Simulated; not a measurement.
# ZnTe2O3: one candidate of a structure search, part 2 of 4

The task: take a trial cell of ZnTe2O3 to zero force and stress.

DFT PBE, scalar-relativistic, plane waves, PAW.

### 3 A loose first relaxation

The input, input.yaml:

```yaml
crystal:
  lattice:
    - [5.82202612, 0.0, 0.0]
    - [-2.91101306, 5.04202252, 0.0]
    - [0.0, 0.0, 4.34280466]
  atoms:
    - { symbol: Zn, position: [0.0, 0.0, 0.5] }
    - { symbol: Te, position: [0.33333333, 0.66666667, 0.0] }
    - { symbol: Te, position: [0.66666667, 0.33333333, 0.0] }
    - { symbol: O, position: [0.5, 0.0, 0.5] }
    - { symbol: O, position: [0.0, 0.5, 0.5] }
    - { symbol: O, position: [0.5, 0.5, 0.5] }
basis:
  ecutwfc: 420
kpoints:
  mp_grid: { grid: [3, 3, 4] }
hamiltonian:
  xc: pbe
scf:
  occupations: { method: gaussian, width: 0.1 }
  lower_state_search: "off"
output:
  forces: true
  stress: true
  eigenvalues: true
relax:
  adjacent_minimum: "off"
  f_tol: 0.04
  max_steps: 70
  cell: { stress_tol: 0.4 }
```

Launch:

```sh
$ dft run input.yaml --threads 1 --pin off --max-ram 2560MiB --backend cpu --events-out ev --progress --plain --runs-dir out
```

Log:

```text
Warning: RAYON_NUM_THREADS=1 ignored (pool sized by the plan → 1); use --threads N
Engine: dft, aarch64-unknown-linux-gnu
Pseudopotentials: kind: paw
Pseudopotential: Zn, paw, valence charge 12, recommended cutoff 420 eV (normal), Zn.paw
Pseudopotential: Te, paw, valence charge 16, recommended cutoff 420 eV (normal), Te.paw
Pseudopotential: O, paw, valence charge 6, recommended cutoff 420 eV (normal), O.paw
Functional definition: PBE
  parameter kappa = 0.804
  parameter beta = 0.06672455060314922
  exchange = pbe_x(kappa = kappa, mu = beta*pi^2/3)
  correlation = pbe_c(beta = beta)
Crystal: 6 atoms, lattice volume = 127.482 Å³
Basis set: ecut = 420 eV, 2523 PW (Γ), exchange–correlation on 80×80×60 points (8 copies of the dense FFT grid, shifted against one another)
Bands: 38, of which v1, the nominal top of the filled ones, is band 31 counted from 1 (30 counted from 0)
Symmetry: 24 space group operations
Space group: P6/mmm (ITA 191), of the structure as read, at distance tolerance 5.0e-5 Å
k-points: 9 of 36
Non-local potential: Zn, projectors of the file, l = 0: 2, l = 1: 2, l = 2: 3, l = 3: 1
Non-local potential: Te, projectors of the file, l = 0: 2, l = 1: 2, l = 2: 2, l = 3: 2
Non-local potential: O, projectors of the file, l = 0: 2, l = 1: 2, l = 2: 1
PAW form: soft (Blöchl's): semilocal exchange-correlation on the pseudo side does not see the compensation charge
PAW one-centre angular grid: Zn, 590 points (default); XC on 64 Gauss nodes
PAW one-centre angular grid: Te, 590 points (default); XC on 64 Gauss nodes
PAW one-centre angular grid: O, 110 points (default); XC on 64 Gauss nodes
Initial density: superposition of atomic densities (neutral atoms: chi_scale 0, normalization atom), corrected by the library's trained network
Initial wavefunctions: pseudopotential atomic-orbital guess
Functional: x = pbe(κ = 0.804, μ = 0.2195149727645171), c = pbe(β = 0.06672455060314922)
SCF iter   1: F=—  HF=-18970.163738 eV  |F-HF|=—  |Δ(HF+E_count)|=         —  Δρ=4.83e-3  dr2=6.54e-2  ethr=1.77e-3  ⟨swp⟩=8.3  Hψ=1453  notcnv=0
preconditioner: auto → LDOS  [metal: Δε(μ)=0.082 eV  Ē_g=8.322 eV  σ=0.100 eV  W_gap=0.40  n_scr=26 (ndim 8)  ℏωp=21.3 eV  f_vac=0.029  D(μ)=9.16/eV (n_scr^D=106)  β→1.0]
SCF iter   2: F=—  HF=-18970.148663 eV  |F-HF|=—  |Δ(HF+E_count)|=   1.51e-2  Δρ=2.21e-3  dr2=8.76e-3  ethr=1.06e-4  ⟨swp⟩=1.8  Hψ=447  notcnv=0  defer=3
SCF iter   3: F=—  HF=-18970.151673 eV  |F-HF|=—  |Δ(HF+E_count)|=   3.01e-3  Δρ=2.27e-3  dr2=8.16e-3  ethr=1.41e-5  ⟨swp⟩=2.0  Hψ=510  notcnv=0  defer=3
SCF iter   4: F=—  HF=-18970.149255 eV  |F-HF|=—  |Δ(HF+E_count)|=   2.42e-3  Δρ=6.98e-4  dr2=6.70e-4  ethr=1.32e-5  ⟨swp⟩=2.0  Hψ=436  notcnv=0  defer=3
SCF iter   5: F=—  HF=-18970.149133 eV  |F-HF|=—  |Δ(HF+E_count)|=   1.22e-4  Δρ=2.25e-4  dr2=1.74e-4  ethr=1.08e-6  ⟨swp⟩=2.0  Hψ=523  notcnv=0  defer=1
SCF iter   6: F=—  HF=-18970.149143 eV  |F-HF|=—  |Δ(HF+E_count)|=   1.02e-5  Δρ=9.51e-5  dr2=2.36e-5  ethr=2.81e-7  ⟨swp⟩=2.1  Hψ=423  notcnv=0  defer=1
SCF iter   7: F=—  HF=-18970.149108 eV  |F-HF|=—  |Δ(HF+E_count)|=   3.54e-5  Δρ=4.29e-5  dr2=2.94e-6  ethr=3.80e-8  ⟨swp⟩=2.1  Hψ=455  notcnv=0  defer=1
SCF iter   8: F=—  HF=-18970.149113 eV  |F-HF|=—  |Δ(HF+E_count)|=   5.57e-6  Δρ=1.69e-5  dr2=4.70e-7  ethr=4.74e-9  ⟨swp⟩=2.0  Hψ=472  notcnv=0  defer=1
SCF iter   9: F=—  HF=-18970.149113 eV  |F-HF|=—  |Δ(HF+E_count)|=   2.22e-7  Δρ=8.66e-6  dr2=1.34e-7  ethr=1.61e-10  ⟨swp⟩=9.4  Hψ=1466  notcnv=0
SCF iter  10: F=-18970.149113 eV  HF=-18970.149113 eV  |F-HF|=8.33e-9  |Δ(HF+E_count)|=   1.36e-8  Δρ=2.56e-6  dr2=1.29e-8  ethr=1.61e-10  ⟨swp⟩=4.1  Hψ=1057  notcnv=0
SCF 1 converged in 10 iterations: F = -18970.149113 eV  dr2 = 1.29e-8
relax step   1: F+E_penalty+E_count = -18970.14911328 eV  Δ(F+E_penalty+E_count) = +0.000e0 eV  max|allowed force component| = 9.252e-18 eV/Å  Δτ_max = 0.0000 Å  P = -15.148 GPa  Ω = 127.482 Å³  (10 SCF iters, dr2 threshold 1.00e-7 eV, accepted)
Crystal: 6 atoms, lattice volume = 116.375 Å³
Basis set: ecut = 420 eV, 2269 PW (Γ), exchange–correlation on 80×80×60 points (8 copies of the dense FFT grid, shifted against one another)
Initial density: handed on by an earlier stage of this run
Initial wavefunctions: those handed on with the density
iter 1 solved again at ethr=3.25e-4 eV; its pass at ethr=3.10e-3 eV (dr2=2.01e-1 eV) is discarded
SCF iter   1: F=—  HF=-18971.443153 eV  |F-HF|=—  |Δ(HF+E_count)|=         —  Δρ=9.49e-3  dr2=1.99e-1  ethr=3.25e-4  ⟨swp⟩=1.2  Hψ=1688  notcnv=0
preconditioner: auto → LDOS  [metal: Δε(μ)=0.049 eV  Ē_g=8.859 eV  σ=0.100 eV  W_gap=0.26  n_scr=26 (ndim 8)  ℏωp=22.3 eV  f_vac=0.016  D(μ)=9.69/eV (n_scr^D=124)  β→1.0]
SCF iter   2: F=—  HF=-18971.410141 eV  |F-HF|=—  |Δ(HF+E_count)|=   3.30e-2  Δρ=6.70e-3  dr2=3.22e-2  ethr=3.20e-4  ⟨swp⟩=2.0  Hψ=549  notcnv=0
SCF iter   3: F=—  HF=-18971.413843 eV  |F-HF|=—  |Δ(HF+E_count)|=   3.70e-3  Δρ=4.36e-3  dr2=4.23e-2  ethr=5.19e-5  ⟨swp⟩=2.0  Hψ=595  notcnv=0  defer=6
SCF iter   4: F=—  HF=-18971.403150 eV  |F-HF|=—  |Δ(HF+E_count)|=   1.07e-2  Δρ=1.83e-3  dr2=6.44e-3  ethr=5.19e-5  ⟨swp⟩=2.0  Hψ=442  notcnv=0  defer=6
SCF iter   5: F=—  HF=-18971.401935 eV  |F-HF|=—  |Δ(HF+E_count)|=   1.21e-3  Δρ=4.55e-4  dr2=2.76e-4  ethr=1.04e-5  ⟨swp⟩=2.0  Hψ=468  notcnv=0  defer=2
SCF iter   6: F=—  HF=-18971.402196 eV  |F-HF|=—  |Δ(HF+E_count)|=   2.62e-4  Δρ=1.67e-4  dr2=3.68e-5  ethr=4.45e-7  ⟨swp⟩=2.0  Hψ=482  notcnv=0  defer=2
SCF iter   7: F=—  HF=-18971.402228 eV  |F-HF|=—  |Δ(HF+E_count)|=   3.14e-5  Δρ=5.43e-5  dr2=3.61e-6  ethr=5.93e-8  ⟨swp⟩=2.0  Hψ=466  notcnv=0  defer=2
SCF iter   8: F=—  HF=-18971.402234 eV  |F-HF|=—  |Δ(HF+E_count)|=   6.03e-6  Δρ=2.64e-5  dr2=1.10e-6  ethr=9.68e-10  ⟨swp⟩=9.9  Hψ=1587  notcnv=0
SCF iter   9: F=-18971.402234 eV  HF=-18971.402234 eV  |F-HF|=2.20e-7  |Δ(HF+E_count)|=   1.18e-7  Δρ=1.21e-5  dr2=2.57e-7  ethr=9.68e-10  ⟨swp⟩=5.0  Hψ=1249  notcnv=0
SCF 2 converged in 9 iterations: F = -18971.402234 eV  dr2 = 2.57e-7
relax step   2: F+E_penalty+E_count = -18971.40223380 eV  Δ(F+E_penalty+E_count) = -1.253e0 eV  max|allowed force component| = 2.014e-17 eV/Å  Δτ_max = 0.0000 Å  P = -13.674 GPa  Ω = 116.375 Å³  energy of the carried Pulay correction = +2.180e-2 eV  (9 SCF iters, dr2 threshold 6.00e-7 eV, accepted)
Crystal: 6 atoms, lattice volume = 107.505 Å³
Basis set: ecut = 420 eV, 2113 PW (Γ), exchange–correlation on 80×80×60 points (8 copies of the dense FFT grid, shifted against one another)
iter 1 solved again at ethr=3.20e-4 eV; its pass at ethr=3.10e-3 eV (dr2=1.99e-1 eV) is discarded
SCF iter   1: F=—  HF=-18972.452696 eV  |F-HF|=—  |Δ(HF+E_count)|=         —  Δρ=8.52e-3  dr2=2.00e-1  ethr=3.20e-4  ⟨swp⟩=1.1  Hψ=1889  notcnv=0
preconditioner: auto → Resta (q_TF=auto, 2.489 Å⁻¹)  ε∞=7.2  [insulator: Δε(μ)=0.136 eV  Ē_g=9.333 eV  σ=0.100 eV  W_gap=0.67  n_scr=26 (ndim 8)  ℏωp=23.2 eV  f_vac=0.000  D(μ)=5.02/eV (n_scr^D=44)  ε∞_Penn≈7.2]
SCF iter   2: F=—  HF=-18972.421912 eV  |F-HF|=—  |Δ(HF+E_count)|=   3.08e-2  Δρ=5.06e-3  dr2=6.87e-2  ethr=3.20e-4  ⟨swp⟩=2.0  Hψ=470  notcnv=0
SCF iter   3: F=—  HF=-18972.413402 eV  |F-HF|=—  |Δ(HF+E_count)|=   8.51e-3  Δρ=3.89e-3  dr2=1.90e-2  ethr=1.11e-4  ⟨swp⟩=2.0  Hψ=503  notcnv=0  defer=1
SCF iter   4: F=—  HF=-18972.403995 eV  |F-HF|=—  |Δ(HF+E_count)|=   9.41e-3  Δρ=9.08e-4  dr2=4.79e-4  ethr=3.06e-5  ⟨swp⟩=3.1  Hψ=547  notcnv=0  defer=1
SCF iter   5: F=—  HF=-18972.404060 eV  |F-HF|=—  |Δ(HF+E_count)|=   6.47e-5  Δρ=5.10e-4  dr2=1.93e-4  ethr=7.72e-7  ⟨swp⟩=3.0  Hψ=716  notcnv=0  defer=4
SCF iter   6: F=—  HF=-18972.403946 eV  |F-HF|=—  |Δ(HF+E_count)|=   1.14e-4  Δρ=1.03e-4  dr2=1.53e-5  ethr=3.12e-7  ⟨swp⟩=3.1  Hψ=469  notcnv=0  defer=4
SCF iter   7: F=—  HF=-18972.403943 eV  |F-HF|=—  |Δ(HF+E_count)|=   2.29e-6  Δρ=4.41e-5  dr2=1.86e-6  ethr=2.46e-8  ⟨swp⟩=2.0  Hψ=493  notcnv=0  defer=4
SCF iter   8: F=-18972.403941 eV  HF=-18972.403942 eV  |F-HF|=1.42e-7  |Δ(HF+E_count)|=   1.83e-6  Δρ=1.21e-5  dr2=1.10e-7  ethr=9.68e-10  ⟨swp⟩=11.6  Hψ=1887  notcnv=0
SCF 3 converged in 8 iterations: F = -18972.403941 eV  dr2 = 1.10e-7
relax step   3: F+E_penalty+E_count = -18972.40394136 eV  Δ(F+E_penalty+E_count) = -1.002e0 eV  max|allowed force component| = 4.819e-18 eV/Å  Δτ_max = 0.0000 Å  P = -10.946 GPa  Ω = 107.505 Å³  energy of the carried Pulay correction = +4.058e-2 eV  (8 SCF iters, dr2 threshold 6.00e-7 eV, accepted)
[... from here on, the SCF cycles and remarks between the steps are left out ...]
relax step   4: F+E_penalty+E_count = -18973.11410735 eV  Δ(F+E_penalty+E_count) = -7.102e-1 eV  max|allowed force component| = 4.048e-18 eV/Å  Δτ_max = 0.0000 Å  P = -5.971 GPa  Ω = 100.110 Å³  energy of the carried Pulay correction = +5.726e-2 eV  (8 SCF iters, dr2 threshold 6.00e-7 eV, accepted)
relax step   5: F+E_penalty+E_count = -18973.46747112 eV  Δ(F+E_penalty+E_count) = -3.534e-1 eV  max|allowed force component| = 5.782e-19 eV/Å  Δτ_max = 0.0000 Å  P = -0.929 GPa  Ω = 96.300 Å³  energy of the carried Pulay correction = +6.585e-2 eV  (9 SCF iters, dr2 threshold 6.00e-7 eV, accepted)
relax step   6: F+E_penalty+E_count = -18973.57896086 eV  Δ(F+E_penalty+E_count) = -1.115e-1 eV  max|allowed force component| = 1.735e-18 eV/Å  Δτ_max = 0.0000 Å  P = +3.700 GPa  Ω = 95.700 Å³  energy of the carried Pulay correction = +6.645e-2 eV  (8 SCF iters, dr2 threshold 6.00e-7 eV, accepted)
relax step   7: F+E_penalty+E_count = -18973.61079658 eV  Δ(F+E_penalty+E_count) = -3.184e-2 eV  max|allowed force component| = 9.348e-18 eV/Å  Δτ_max = 0.0000 Å  P = +1.192 GPa  Ω = 98.220 Å³  energy of the carried Pulay correction = +6.012e-2 eV  (7 SCF iters, dr2 threshold 6.00e-7 eV, accepted)
relax step   8: F+E_penalty+E_count = -18973.62386579 eV  Δ(F+E_penalty+E_count) = -1.307e-2 eV  max|allowed force component| = 1.542e-18 eV/Å  Δτ_max = 0.0000 Å  P = -0.154 GPa  Ω = 100.415 Å³  energy of the carried Pulay correction = +5.456e-2 eV  (8 SCF iters, dr2 threshold 6.00e-7 eV, accepted)
relax step   9: F+E_penalty+E_count = -18973.64430308 eV  Δ(F+E_penalty+E_count) = -2.044e-2 eV  max|allowed force component| = 1.205e-17 eV/Å  Δτ_max = 0.0000 Å  P = -1.476 GPa  Ω = 104.659 Å³  energy of the carried Pulay correction = +4.380e-2 eV  (8 SCF iters, dr2 threshold 6.00e-7 eV, accepted)
relax step  10: F+E_penalty+E_count = -18973.52082596 eV  Δ(F+E_penalty+E_count) = +1.235e-1 eV  max|allowed force component| = 1.927e-17 eV/Å  Δτ_max = 0.0000 Å  P = -1.366 GPa  Ω = 108.415 Å³  energy of the carried Pulay correction = +3.413e-2 eV  (10 SCF iters, dr2 threshold 6.00e-7 eV, rejected (line search))
relax step  11: F+E_penalty+E_count = -18973.66304407 eV  Δ(F+E_penalty+E_count) = -1.874e-2 eV  max|allowed force component| = 9.637e-18 eV/Å  Δτ_max = 0.0000 Å  P = -0.115 GPa  Ω = 103.531 Å³  energy of the carried Pulay correction = +4.628e-2 eV  (11 SCF iters, accepted)
relax step  12: F+E_penalty+E_count = -18973.66322097 eV  Δ(F+E_penalty+E_count) = -1.769e-4 eV  max|allowed force component| = 9.252e-18 eV/Å  Δτ_max = 0.0000 Å  P = +0.033 GPa  Ω = 103.745 Å³  energy of the carried Pulay correction = +4.569e-2 eV  (6 SCF iters, dr2 threshold 6.00e-7 eV, accepted)
relax step  13: F+E_penalty+E_count = -18973.68341301 eV  Δ(F+E_penalty+E_count) = -2.019e-2 eV  max|allowed force component| = 8.577e-18 eV/Å  Δτ_max = 0.0000 Å  P = +0.293 GPa  Ω = 103.745 Å³  stress off target by 4.96e-1 GPa  SCF on the basis re-selected at this cell (its energy is not comparable with the rows above)  (6 SCF iters)
relax step  14: F+E_penalty+E_count = -18973.68384675 eV  Δ(F+E_penalty+E_count) = -4.337e-4 eV  max|allowed force component| = 1.079e-17 eV/Å  Δτ_max = 0.0000 Å  P = +0.083 GPa  Ω = 104.491 Å³  energy of the carried Pulay correction = -1.861e-3 eV  (6 SCF iters, dr2 threshold 6.00e-7 eV, accepted)
iter 1 solved again at ethr=5.87e-8 eV; its pass at ethr=3.10e-3 eV (dr2=3.64e-5 eV) is discarded
SCF iter   1: F=—  HF=-18973.686076 eV  |F-HF|=—  |Δ(HF+E_count)|=         —  Δρ=8.69e-5  dr2=1.16e-6  ethr=5.87e-8  ⟨swp⟩=3.4  Hψ=2354  notcnv=0
preconditioner: auto → Kerker (q_TF=auto, 2.501 Å⁻¹)  [metal: Δε(μ)=0.028 eV  Ē_g=10.023 eV  σ=0.100 eV  W_gap=0.15  n_scr=32 (ndim 8)  ℏωp=23.5 eV  f_vac=0.000  D(μ)=7.08/eV (n_scr^D=74)]
SCF iter   2: F=—  HF=-18973.686114 eV  |F-HF|=—  |Δ(HF+E_count)|=   3.75e-5  Δρ=4.40e-5  dr2=3.12e-7  ethr=1.88e-9  ⟨swp⟩=2.0  Hψ=512  notcnv=0
SCF iter   3: F=—  HF=-18973.686124 eV  |F-HF|=—  |Δ(HF+E_count)|=   9.98e-6  Δρ=1.02e-5  dr2=6.40e-8  ethr=5.04e-10  ⟨swp⟩=2.0  Hψ=533  notcnv=0
SCF iter   4: F=—  HF=-18973.686124 eV  |F-HF|=—  |Δ(HF+E_count)|=   1.62e-7  Δρ=3.75e-6  dr2=1.80e-8  ethr=1.03e-10  ⟨swp⟩=2.0  Hψ=463  notcnv=0
iter 5 did not close the SCF: its close was put off for the readings that it lacked (scf_convergence_deferred on its scf_iter line)
SCF iter   5: F=-18973.686124 eV  HF=-18973.686124 eV  |F-HF|=1.89e-10  |Δ(HF+E_count)|=   9.91e-9  Δρ=1.39e-6  dr2=3.36e-9  ethr=2.90e-11  ⟨swp⟩=2.0  Hψ=470  notcnv=0
SCF iter   6: F=-18973.686124 eV  HF=-18973.686124 eV  |F-HF|=3.64e-12  |Δ(HF+E_count)|=   1.51e-9  Δρ=2.31e-7  dr2=7.68e-11  ethr=5.42e-12  ⟨swp⟩=4.0  Hψ=1365  notcnv=0
SCF 15 converged in 6 iterations: F = -18973.686124 eV  dr2 = 7.68e-11
relax step  15: F+E_penalty+E_count = -18973.68612414 eV  Δ(F+E_penalty+E_count) = -2.277e-3 eV  max|allowed force component| = 1.099e-17 eV/Å  Δτ_max = 0.0000 Å  P = +0.117 GPa  Ω = 104.491 Å³  stress off target by 1.78e-1 GPa  SCF on the basis re-selected at this cell (its energy is not comparable with the rows above)  (6 SCF iters)
basis re-selected at this cell: Δ(F+E_penalty+E_count) = -2.277e-3 eV, ΔP = +0.034 GPa vs the last step (what re-selecting the basis moved, of the pressure what is left beyond the Pulay correction that the steps carried, after the strain that the cell walked since its last selection, with what the two solves' SCF thresholds leave and, on support functions, any second-order correction that the steps lacked; it is no measure of the basis error at this ecutwfc). This SCF's stress stands 1.78e-1 GPa from its target on what of the cell is left free (relax.cell.stress_tol is 4.00e-1 GPa) and its largest allowed force component is 1.10e-17 eV/Å (relax.f_tol is 4.00e-2 eV/Å): within both
SCF converged after 6 iterations
Free energy (F): -18973.686124 eV
Harris-Foulkes:  -18973.686124 eV  (|F-HF|=3.64e-12)
Internal energy: -18973.650744 eV  (E = F + TS)
E sigma→0 (E₀):  -18973.668434 eV
Entropy (-TS):   -0.035380 eV (-5.897 meV/atom)
Fermi energy:    9.175419 eV
--- Per-component energies (eV) ---
  E_band       = -515.117138
  E_kinetic    = 1008.319792
  E_local      = -5181.637932  (includes V_loc(G=0)·N_el)
  E_nonlocal   = 136.185398
  E_hartree    = 2659.105533
  E_xc         = -604.207243
  E_vxc        = -538.358512  (∫ρ·V_xc dr)
  E_paw        = -11621.853113  (= ΣΔE_a)
  E_vpaw       = -1257.842584  (= ΣTr[D̂ρ^β])
  E_aug_tail   = 0.005984  (compensation charges beyond the density's cutoff)
  E_ewald      = -5369.569163
  E_smearing   = -0.035380  (= −TS)
  E_closure    = 0.000000  (closes the sum)
  Σ components = -18973.686124   (vs F -18973.686124, Δ=0.00e0)
--- Forces (eV/Å), atoms counted from 1 ---
  atom   1  Zn    -0.00000000    -0.00000000     0.00000000
  atom   2  Te     0.00000000     0.00000000    -0.00000000
  atom   3  Te    -0.00000000    -0.00000000     0.00000000
  atom   4  O     -0.00000000     0.00000000     0.00000000
  atom   5  O      0.00000000     0.00000000     0.00000000
  atom   6  O      0.00000000    -0.00000000     0.00000000
  max |Σ_I F_I| component: 3.47e-18 eV/Å
--- Stress (GPa, compression-positive) ---
        0.177963       0.000000      -0.000000
        0.000000       0.177963       0.000000
       -0.000000       0.000000      -0.004783
  P = ⅓ Tr σ = 0.1170 GPa (1.170 kbar)
--- Band table (eV; the first three rows and the last of 9) ---
  k-point 0: bands = ["-29.4270", "-29.4218", "-29.3395", "-29.3395", "-29.3356", "-29.3356", "-29.3315", "-29.3315", "-29.3240", "-29.3240", "-10.8852", "-9.5948", "-9.5948", "-4.4055", "-0.8237", "2.4356", "2.5781", "2.5781", "2.6323", "2.6323", "2.7164", "2.7164", "4.3630", "5.4210", "5.4210", "5.6566", "5.6566", "5.7245", "6.3051", "7.7982", "7.7982", "8.1331", "11.4062", "11.4248", "11.4248", "14.1708", "14.1708", "14.5281"]
  k-point 1: bands = ["-29.3858", "-29.3803", "-29.3537", "-29.3537", "-29.3483", "-29.3483", "-29.3297", "-29.3297", "-29.3227", "-29.3227", "-10.4282", "-9.3615", "-9.3615", "-3.4530", "-2.1224", "2.5892", "2.5892", "2.6099", "2.6099", "2.6316", "3.4048", "3.4048", "3.4130", "3.4130", "4.2097", "5.1167", "5.6406", "5.6406", "6.4523", "6.6303", "10.1916", "10.1916", "10.2327", "10.2327", "10.8576", "12.7101", "14.3192", "14.3192"]
  k-point 2: bands = ["-29.3677", "-29.3677", "-29.3609", "-29.3609", "-29.3444", "-29.3386", "-29.3282", "-29.3282", "-29.3215", "-29.3215", "-9.8481", "-9.1071", "-9.1071", "-3.4175", "-1.1802", "0.2524", "2.0971", "2.0971", "2.5327", "2.5327", "2.6075", "2.6075", "2.8048", "4.6132", "4.6132", "5.8704", "5.8704", "6.6078", "6.6582", "8.0321", "8.3342", "8.3342", "9.1298", "10.2115", "12.0532", "12.0532", "13.0069", "15.6053"]
  k-point 8: bands = ["-29.3681", "-29.3643", "-29.3643", "-29.3606", "-29.3422", "-29.3422", "-29.3307", "-29.3241", "-29.3241", "-29.3189", "-9.5031", "-9.5031", "-9.1090", "-2.5960", "-2.5960", "1.8617", "1.8617", "2.0015", "2.5416", "2.5416", "2.6029", "2.6029", "2.7717", "4.6530", "4.6530", "5.0256", "5.1832", "6.0137", "6.0137", "9.1506", "9.2891", "9.9050", "10.4866", "10.4866", "10.7390", "10.7390", "12.6251", "14.6845"]
--- Relaxed structure (13 steps of the walk, 12 accepted, 2 SCFs on fresh bases) ---
  F+E_penalty+E_count = -18973.68612414 eV   max|allowed force component| = 1.099e-17 eV/Å   (the final SCF, on the basis selected at the relaxed cell)
  cell:  # Å, volume = 104.4908 Å³
    - [6.231203278261592, -1.4852753294613218e-34, -7.42637664730661e-34]
    - [-3.115601639130796, 5.396380335119413, -1.998215449627426e-17]
    - [-5.539532535688589e-34, -1.7211068238360362e-17, 3.1074473709008124]
  atoms:
    - { symbol: Zn, position: [2.8888949165808538e-34, 1.925929944387236e-34, 0.5000000000000001] }
    - { symbol: Te, position: [0.3333333333333334, 0.6666666666666669, 7.703719777548943e-34] }
    - { symbol: Te, position: [0.6666666666666669, 0.3333333333333334, -7.703719777548943e-34] }
    - { symbol: O, position: [0.5000000000000001, 1.925929944387236e-34, 0.5000000000000001] }
    - { symbol: O, position: [7.973431804996892e-19, 0.5000000000000001, 0.5000000000000001] }
    - { symbol: O, position: [0.5000000000000001, 0.5000000000000001, 0.5000000000000001] }
```

It took 56 s on 1 thread of Arm Neoverse V1, shared host; peak memory 0.4 GiB.

The steps of the relaxation:

```csv
step,E - E(step 1) (eV/cell),largest force component (eV/Å),pressure (GPa),volume (Å³)
1,0.0000,0.0000,-15.15,127.48
2,-1.2531,0.0000,-13.67,116.37
3,-2.2548,0.0000,-10.95,107.51
4,-2.9650,0.0000,-5.97,100.11
5,-3.3184,0.0000,-0.93,96.30
6,-3.4298,0.0000,3.70,95.70
7,-3.4617,0.0000,1.19,98.22
8,-3.4748,0.0000,-0.15,100.41
9,-3.4952,0.0000,-1.48,104.66
10,-3.3717,0.0000,-1.37,108.42
11,-3.5139,0.0000,-0.11,103.53
12,-3.5141,0.0000,0.03,103.74
13,-3.5343,0.0000,0.29,103.74
14,-3.5347,0.0000,0.08,104.49
15,-3.5370,0.0000,0.12,104.49
```

Step 1 is the start. Steps 13, 15 each repeat the geometry before them on a plane-wave basis chosen anew, so the energy can jump there without any move. Step 10 was tried and not accepted.

|  | before | after | change |
| --- | --- | --- | --- |
| a (Å) | 5.822 | 6.231 | +7.0 % |
| b (Å) | 5.822 | 6.231 | +7.0 % |
| c (Å) | 4.343 | 3.107 | -28.4 % |
| volume (Å³/atom) | 21.25 | 17.42 | -18.0 % |
| shortest distance (Å) | 2.746 | 2.377 | -13.4 % |
| space group (0.01 Å) | P6/mmm | P6/mmm | same |

The run keeps the 24 symmetry operations of the start, so it could not have lowered the symmetry.

(Continued in part 3 of 4.)
